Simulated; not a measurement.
# SiNi3Mo2: from a guess to a relaxed structure, part 3 of 3

The task: take a trial cell of SiNi3Mo2 to zero force and stress.

DFT PBE, scalar-relativistic, plane waves, PAW. The steps go on from the part before.

## (5) Changed: ecutrho_ratio 6, preconditioner kerker_dos

The input, input.yaml:

```yaml
crystal:
  lattice:
    - [-2.3657070305, 2.3657070305, 4.3705632774]
    - [2.3657070305, -2.3657070305, 4.3705632774]
    - [2.3657070305, 2.3657070305, -4.3705632774]
  atoms:
    - { symbol: Si, position: [0.0, 0.0, 0.0] }
    - { symbol: Ni, position: [0.2439474203, 0.2439474203, 0.0], spin: 0.23 }
    - { symbol: Ni, position: [0.7560525797, 0.7560525797, 0.0], spin: 0.23 }
    - { symbol: Ni, position: [0.5, 0.5, 0.0], spin: 0.23 }
    - { symbol: Mo, position: [0.5, 0.0, 0.5] }
    - { symbol: Mo, position: [0.0, 0.5, 0.5] }
basis:
  ecutwfc: 420
  ecutrho_ratio: 6
kpoints:
  mp_grid: { grid: [12, 12, 12] }
hamiltonian:
  xc: pbe
scf:
  occupations: { method: gaussian, width: 0.1 }
  mixing: { preconditioner: kerker_dos }
output:
  forces: true
  eigenvalues: true
  stress: true
magnetization:
  spin_polarized: true
```

Run with:

```
$ dft run input.yaml --threads 4 --pin off --max-ram 8192MiB --backend cpu --events-out ev --progress --plain --runs-dir out
```

Standard output:

```text
Warning: RAYON_NUM_THREADS=4 ignored (pool sized by the plan → 4); use --threads N
Engine: dft, x86_64-unknown-linux-gnu
Pseudopotentials: kind: paw
Pseudopotential: Si, paw, valence charge 4, recommended cutoff 420 eV (normal), Si.paw
Pseudopotential: Ni, paw, valence charge 18, recommended cutoff 420 eV (normal), Ni.paw
Pseudopotential: Mo, paw, valence charge 14, recommended cutoff 420 eV (normal), Mo.paw
Functional definition: PBE
  parameter kappa = 0.804
  parameter beta = 0.06672455060314922
  exchange = pbe_x(kappa = kappa, mu = beta*pi^2/3)
  correlation = pbe_c(beta = beta)
Crystal: 6 atoms, lattice volume = 97.841 Å³
Basis set: ecut = 420 eV, 1895 PW (Γ), exchange–correlation on 96×96×96 points (8 copies of the dense FFT grid, shifted against one another)
Bands: 53, of which v1, the nominal top of the filled ones, is band 43 counted from 1 (42 counted from 0)
Symmetry: 16 space group operations
Space group: I4/mmm (ITA 139), of the structure as read, at distance tolerance 4.6e-5 Å
Magnetic group: BNS 139.531 (UNI 1191), of the structure as read, at distance tolerance 4.6e-5 Å
k-points: 163 of 1728
Non-local potential: Si, projectors of the file, l = 0: 2, l = 1: 2, l = 2: 2
Non-local potential: Ni, projectors of the file, l = 0: 3, l = 1: 2, l = 2: 3, l = 3: 1
Non-local potential: Mo, projectors of the file, l = 0: 3, l = 1: 2, l = 2: 2, l = 3: 1
PAW form: soft (Blöchl's): semilocal exchange-correlation on the pseudo side does not see the compensation charge
PAW one-centre angular grid: Si, 110 points (default); XC on 64 Gauss nodes
PAW one-centre angular grid: Ni, 590 points (default); XC on 64 Gauss nodes
PAW one-centre angular grid: Mo, 590 points (default); XC on 64 Gauss nodes
Initial density: superposition of atomic densities (chi_scale 0.1, normalization cell)
Starting moments: Σ|m| = 0.69 μB on 3 of 6 sites
Initial wavefunctions: pseudopotential atomic-orbital guess
Functional: x = pbe(κ = 0.804, μ = 0.2195149727645171), c = pbe(β = 0.06672455060314922)
spin=Collinear: DOS-adaptive Kerker preconditioning applied to the charge; magnetization (m = ρ↑ − ρ↓) channel mixes plain (no charge-response kernel on spin).
SCF iter   1: F=—  HF=-28059.205369 eV  |F-HF|=—  |Δ(HF+E_count)|=         —  Δρ=6.09e-2 (↑5.24e-2 ↓6.09e-2)  dr2=1.99e1  dr2_m=9.73e-2  M=0.287 μB ∫|m|=0.310 μB  β_m=0.30  ethr=3.10e-3  ⟨swp⟩=6.0  Hψ=61352  notcnv=0  defer=6
Mixer restart at iter 1: flushing history
SCF iter   2: F=—  HF=-28060.550923 eV  |F-HF|=—  |Δ(HF+E_count)|=    1.35e0  Δρ=4.82e-2 (↑4.08e-2 ↓4.82e-2)  dr2=1.29e1  dr2_m=7.25e-2  M=0.234 μB ∫|m|=0.258 μB  β_m=0.65  ethr=3.10e-3  ⟨swp⟩=2.7  Hψ=27532  notcnv=0  defer=722
SCF iter   3: F=—  HF=-28061.513287 eV  |F-HF|=—  |Δ(HF+E_count)|=   9.62e-1  Δρ=2.03e-2 (↑1.94e-2 ↓2.03e-2)  dr2=1.71e0  dr2_m=7.37e-4  M=0.106 μB ∫|m|=0.122 μB  β_m=0.69  ethr=3.10e-3  ⟨swp⟩=3.1  Hψ=33382  notcnv=0  defer=716
SCF iter   4: F=—  HF=-28061.216575 eV  |F-HF|=—  |Δ(HF+E_count)|=   2.97e-1  Δρ=2.12e-2 (↑2.06e-2 ↓2.12e-2)  dr2=1.12e0  dr2_m=2.10e-4  M=0.114 μB ∫|m|=0.124 μB  β_m=0.61  ethr=1.99e-3  ⟨swp⟩=2.3  Hψ=27659  notcnv=0  defer=778
SCF iter   5: F=—  HF=-28061.432334 eV  |F-HF|=—  |Δ(HF+E_count)|=   2.16e-1  Δρ=7.85e-3 (↑7.71e-3 ↓7.85e-3)  dr2=2.30e-1  dr2_m=7.06e-5  M=0.152 μB ∫|m|=0.160 μB  β_m=0.80  ethr=1.30e-3  ⟨swp⟩=2.5  Hψ=27517  notcnv=0  defer=778
SCF iter   6: F=—  HF=-28061.439972 eV  |F-HF|=—  |Δ(HF+E_count)|=   7.64e-3  Δρ=6.93e-3 (↑6.86e-3 ↓6.93e-3)  dr2=1.84e-1  dr2_m=2.48e-3  M=0.223 μB ∫|m|=0.231 μB  β_m=0.69  ethr=2.68e-4  ⟨swp⟩=2.0  Hψ=35415  notcnv=0  defer=763
SCF iter   7: F=—  HF=-28061.412264 eV  |F-HF|=—  |Δ(HF+E_count)|=   2.77e-2  Δρ=6.05e-3 (↑3.12e-3 ↓6.05e-3)  dr2=9.40e-2  dr2_m=3.87e-3  M=0.278 μB ∫|m|=0.286 μB  β_m=0.71  ethr=2.13e-4  ⟨swp⟩=2.0  Hψ=32794  notcnv=0  defer=762
SCF iter   8: F=—  HF=-28061.400873 eV  |F-HF|=—  |Δ(HF+E_count)|=   1.14e-2  Δρ=6.59e-3 (↑6.59e-3 ↓4.00e-3)  dr2=9.37e-2  dr2_m=2.37e-3  M=0.358 μB ∫|m|=0.370 μB  β_m=0.85  ethr=1.09e-4  ⟨swp⟩=2.0  Hψ=27373  notcnv=0  defer=758
SCF iter   9: F=—  HF=-28061.405600 eV  |F-HF|=—  |Δ(HF+E_count)|=   4.73e-3  Δρ=3.10e-3 (↑3.10e-3 ↓1.96e-3)  dr2=7.84e-3  dr2_m=4.69e-3  M=0.493 μB ∫|m|=0.510 μB  β_m=0.93  ethr=1.09e-4  ⟨swp⟩=2.1  Hψ=23186  notcnv=0  defer=754
SCF iter  10: F=—  HF=-28061.405386 eV  |F-HF|=—  |Δ(HF+E_count)|=   2.13e-4  Δρ=2.38e-3 (↑1.73e-3 ↓2.38e-3)  dr2=2.79e-3  dr2_m=3.27e-3  M=0.680 μB ∫|m|=0.706 μB  β_m=0.58  ethr=9.11e-6  ⟨swp⟩=2.2  Hψ=24063  notcnv=0  defer=754
SCF iter  11: F=—  HF=-28061.405704 eV  |F-HF|=—  |Δ(HF+E_count)|=   3.18e-4  Δρ=1.66e-3 (↑9.27e-4 ↓1.66e-3)  dr2=1.28e-3  dr2_m=1.27e-3  M=0.839 μB ∫|m|=0.876 μB  β_m=0.98  ethr=3.24e-6  ⟨swp⟩=2.1  Hψ=26156  notcnv=0  defer=755
SCF iter  12: F=—  HF=-28061.406223 eV  |F-HF|=—  |Δ(HF+E_count)|=   5.19e-4  Δρ=9.70e-4 (↑7.80e-4 ↓9.70e-4)  dr2=2.31e-3  dr2_m=2.89e-5  M=0.977 μB ∫|m|=1.025 μB  β_m=0.94  ethr=1.48e-6  ⟨swp⟩=2.0  Hψ=27277  notcnv=0  defer=755
SCF iter  13: F=—  HF=-28061.406061 eV  |F-HF|=—  |Δ(HF+E_count)|=   1.62e-4  Δρ=2.67e-4 (↑2.67e-4 ↓2.45e-4)  dr2=4.42e-5  dr2_m=4.18e-5  M=0.992 μB ∫|m|=1.040 μB  β_m=0.97  ethr=1.48e-6  ⟨swp⟩=2.0  Hψ=23754  notcnv=0  defer=755
SCF iter  14: F=—  HF=-28061.406143 eV  |F-HF|=—  |Δ(HF+E_count)|=   8.20e-5  Δρ=4.46e-4 (↑3.76e-4 ↓4.46e-4)  dr2=4.57e-4  dr2_m=1.08e-5  M=1.019 μB ∫|m|=1.069 μB  β_m=0.97  ethr=5.14e-8  ⟨swp⟩=2.0  Hψ=31491  notcnv=0  defer=755
SCF iter  15: F=—  HF=-28061.406127 eV  |F-HF|=—  |Δ(HF+E_count)|=   1.63e-5  Δρ=2.30e-4 (↑1.73e-4 ↓2.30e-4)  dr2=1.29e-4  dr2_m=4.14e-6  M=1.028 μB ∫|m|=1.078 μB  β_m=0.99  ethr=5.14e-8  ⟨swp⟩=2.0  Hψ=29739  notcnv=0  defer=755
SCF iter  16: F=—  HF=-28061.406126 eV  |F-HF|=—  |Δ(HF+E_count)|=   9.68e-7  Δρ=9.82e-5 (↑3.83e-5 ↓9.82e-5)  dr2=7.51e-6  dr2_m=2.61e-6  M=1.039 μB ∫|m|=1.090 μB  β_m=0.99  ethr=5.14e-8  ⟨swp⟩=2.0  Hψ=24469  notcnv=0  defer=755
SCF iter  17: F=—  HF=-28061.406128 eV  |F-HF|=—  |Δ(HF+E_count)|=   2.56e-6  Δρ=3.72e-5 (↑2.80e-5 ↓3.72e-5)  dr2=2.95e-6  dr2_m=1.40e-7  M=1.046 μB ∫|m|=1.097 μB  β_m=1.00  ethr=8.73e-9  ⟨swp⟩=2.0  Hψ=23918  notcnv=0  defer=755
SCF iter  18: F=—  HF=-28061.406129 eV  |F-HF|=—  |Δ(HF+E_count)|=   4.74e-7  Δρ=2.78e-5 (↑1.50e-5 ↓2.78e-5)  dr2=2.44e-7  dr2_m=3.74e-7  M=1.047 μB ∫|m|=1.098 μB  β_m=0.89  ethr=3.42e-9  ⟨swp⟩=2.0  Hψ=23449  notcnv=0  defer=755
SCF iter  19: F=—  HF=-28061.406129 eV  |F-HF|=—  |Δ(HF+E_count)|=   1.15e-7  Δρ=1.11e-5 (↑1.11e-5 ↓9.06e-6)  dr2=3.33e-7  dr2_m=7.67e-9  M=1.050 μB ∫|m|=1.101 μB  β_m=0.94  ethr=2.83e-10  ⟨swp⟩=2.0  Hψ=28953  notcnv=0  defer=755
SCF iter  20: F=—  HF=-28061.406129 eV  |F-HF|=—  |Δ(HF+E_count)|=   7.43e-9  Δρ=4.84e-6 (↑2.63e-6 ↓4.84e-6)  dr2=3.26e-8  dr2_m=2.29e-9  M=1.050 μB ∫|m|=1.101 μB  β_m=0.92  ethr=2.83e-10  ⟨swp⟩=2.0  Hψ=23552  notcnv=0  defer=755
SCF iter  21: F=—  HF=-28061.406129 eV  |F-HF|=—  |Δ(HF+E_count)|=   9.14e-9  Δρ=7.71e-6 (↑4.98e-6 ↓7.71e-6)  dr2=1.34e-7  dr2_m=2.02e-9  M=1.050 μB ∫|m|=1.102 μB  β_m=0.96  ethr=3.79e-11  ⟨swp⟩=1.0  Hψ=17286  notcnv=0  defer=755
SCF iter  22: F=-28061.406129 eV  HF=-28061.406129 eV  |F-HF|=5.48e-9  |Δ(HF+E_count)|=   5.52e-9  Δρ=1.61e-6 (↑1.23e-6 ↓1.61e-6)  dr2=6.69e-9  dr2_m=8.68e-11  M=1.050 μB ∫|m|=1.101 μB  ethr=3.79e-11  ⟨swp⟩=9.0  Hψ=63640  notcnv=0
SCF 1 converged in 22 iterations: F = -28061.406129 eV  dr2 = 6.69e-9
SCF converged after 22 iterations
Magnetization: 1.0500 μB (43.5250 up, 42.4750 down)
Absolute magnetization: 1.1020 μB (∫|ρ↑−ρ↓|, with the PAW one-centre terms)
Spin contamination: 0.0137 ħ² per cell (⟨S²⟩ above its minimum at these occupations)
Per-site moments (μB) at R_I (Å): [(0.003958098311901184, 0.8796048003432058), (0.19742613554011598, 0.8796048003432058), (0.1974261355401162, 0.879604800343206), (0.2663970523836723, 0.923252551584294), (0.1351678788911052, 0.97585415008125), (0.1351678788911055, 0.97585415008125)]
Free energy (F): -28061.406129 eV
Harris-Foulkes:  -28061.406129 eV  (|F-HF|=5.48e-9)
Internal energy: -28061.359746 eV  (E = F + TS)
E sigma→0 (E₀):  -28061.382937 eV
Entropy (-TS):   -0.046383 eV (-7.730 meV/atom)
Fermi energy:    13.200259 eV
--- Per-component energies (eV) ---
  E_band       = -1398.443135
  E_kinetic    = 1769.469150
  E_local      = -15773.052394  (includes V_loc(G=0)·N_el)
  E_nonlocal   = 2232.062335
  E_hartree    = 6540.742989
  E_xc         = -671.706149
  E_vxc        = -825.968856  (∫ρ·V_xc dr)
  E_paw        = -11813.658093  (= ΣΔE_a)
  E_vpaw       = -1882.449727  (= ΣTr[D̂ρ^β])
  E_aug_tail   = 0.000397  (compensation charges beyond the density's cutoff)
  E_ewald      = -10345.217981
  E_smearing   = -0.046383  (= −TS)
  E_closure    = -0.000000  (closes the sum)
  Σ components = -28061.406129   (vs F -28061.406129, Δ=0.00e0)
--- Forces (eV/Å), atoms counted from 1 ---
  atom   1  Si     0.00000000     0.00000000    -0.00000000
  atom   2  Ni    -0.00000000     0.00000000    -0.00038858
  atom   3  Ni     0.00000000     0.00000000     0.00038858
  atom   4  Ni     0.00000000    -0.00000000     0.00000000
  atom   5  Mo    -0.00000000     0.00000000     0.00000000
  atom   6  Mo    -0.00000000    -0.00000000    -0.00000000
  max |Σ_I F_I| component: 6.07e-18 eV/Å
--- Stress (GPa, compression-positive) ---
       -0.007012      -0.000000      -0.000000
       -0.000000      -0.007012      -0.000000
        0.000000      -0.000000       0.004365
  P = ⅓ Tr σ = -0.0032 GPa (-0.032 kbar)
--- Band table (eV; the first three rows and the last of 326) ---
  k-point 0 ↑: bands = ["-90.6142", "-89.5640", "-89.5638", "-51.0321", "-51.0321", "-50.9992", "-50.3428", "-50.3197", "-49.7895", "-49.7895", "-49.7869", "-49.7869", "-47.8797", "-47.8610", "-22.0351", "-22.0288", "-22.0288", "-22.0137", "-21.8767", "-21.8767", "3.5892", "8.0217", "8.7114", "9.3558", "9.4542", "9.5768", "9.5768", "10.0691", "10.4311", "10.6481", "10.6481", "11.1601", "11.1601", "11.7457", "11.9558", "12.4586", "12.6795", "12.6933", "12.9702", "12.9702", "13.0667", "13.1272", "13.3325", "14.1576", "14.1576", "14.1669", "14.1669", "14.6759", "14.9011", "15.0667", "18.4593", "18.4593", "18.6358"]
  k-point 1 ↑: bands = ["-90.6142", "-89.5640", "-89.5638", "-51.0325", "-51.0325", "-50.9992", "-50.3428", "-50.3197", "-49.7895", "-49.7893", "-49.7871", "-49.7869", "-47.8784", "-47.8610", "-22.0343", "-22.0317", "-22.0213", "-22.0147", "-21.8874", "-21.8754", "3.6868", "8.1072", "8.7601", "9.4075", "9.4560", "9.5070", "9.6215", "10.0850", "10.4510", "10.4715", "10.6498", "11.1934", "11.1988", "11.7661", "11.9607", "12.4332", "12.4359", "12.6481", "12.9227", "12.9775", "12.9838", "13.0386", "13.0909", "14.0407", "14.0756", "14.1395", "14.1592", "14.5583", "15.4107", "15.4334", "18.0277", "18.0388", "18.3230"]
  k-point 2 ↑: bands = ["-90.6142", "-89.5640", "-89.5639", "-51.0336", "-51.0336", "-50.9992", "-50.3429", "-50.3197", "-49.7895", "-49.7888", "-49.7875", "-49.7868", "-47.8751", "-47.8611", "-22.0401", "-22.0321", "-22.0171", "-22.0014", "-21.9160", "-21.8710", "3.9700", "8.3417", "8.8848", "9.1870", "9.5610", "9.6500", "9.7462", "9.9734", "10.0979", "10.5157", "10.6703", "11.2581", "11.3108", "11.8231", "11.9571", "12.0728", "12.2922", "12.4821", "12.5053", "12.6869", "12.9053", "13.0038", "13.0571", "13.7723", "13.8208", "14.0625", "14.2599", "14.5625", "16.0288", "16.0570", "16.9985", "17.1485", "18.6111"]
  k-point 162 ↓: bands = ["-90.2832", "-89.3220", "-89.3217", "-50.7536", "-50.6725", "-50.6725", "-50.0782", "-50.0545", "-49.5684", "-49.5684", "-49.5661", "-49.5661", "-47.7648", "-47.7465", "-21.9153", "-21.9148", "-21.9148", "-21.8845", "-21.7352", "-21.7352", "3.9886", "8.0726", "8.4273", "9.0650", "9.4891", "9.5742", "9.5742", "9.9758", "11.1217", "11.2737", "11.4168", "11.4168", "11.8273", "11.8273", "12.0690", "12.4962", "12.4962", "12.6417", "12.6601", "12.8556", "13.3399", "13.4485", "13.4967", "13.4967", "13.7300", "14.2215", "14.2215", "14.7201", "15.0799", "15.7166", "17.3036", "18.5292", "18.5292"]
```

Run time: 52 s. Hardware: 4 threads of Intel Xeon Platinum 8488C (Sapphire Rapids), shared host; peak memory 1.4 GiB.

```tsv
run	ending	energy change	pressure (GPa)	gap (eV)	abs. moment (μB)	force (eV/Å)	cycles	time
step 4	converged	0	0.0	0.00	1.10	0.00	-	1.9 min
variant	converged	0.0 meV/atom	0.0	0.00	1.10	0.00	22	52 s
```

Changing the numerical grids and mixing hardly moves the energy: 0.0 meV/atom.

## (6) What came out

This closing draws on all 3 parts. Changes of volume or cell count from the first structure of part 1.

```
                              quantity                                                                      value
symmetry at the end (tolerance 0.05 Å)                                               space group I4/mmm (No. 139)
                     conventional cell  a = 4.731 Å, b = 4.731 Å, c = 8.741 Å, α = 90.00°, β = 90.00°, γ = 90.00°
                                volume                                                              16.31 Å³/atom
              energy over the elements                                                              +0.94 eV/atom
                       gap on the mesh                                                               none (metal)
                          total moment                                                               1.05 μB/cell
```

What this shows: The space group I4/mmm (No. 139) is kept, and the volume per atom grows by 2.3 % from the first guess. The formation energy is positive, so the separate elements lie lower. No finished test with a distortion of lower symmetry is shown, so the end may be a saddle point. Where forces pass 15 eV/Å atoms stand far too close, the PAW spheres overlap strongly and those numbers are rough. Other magnetic orders were not searched.
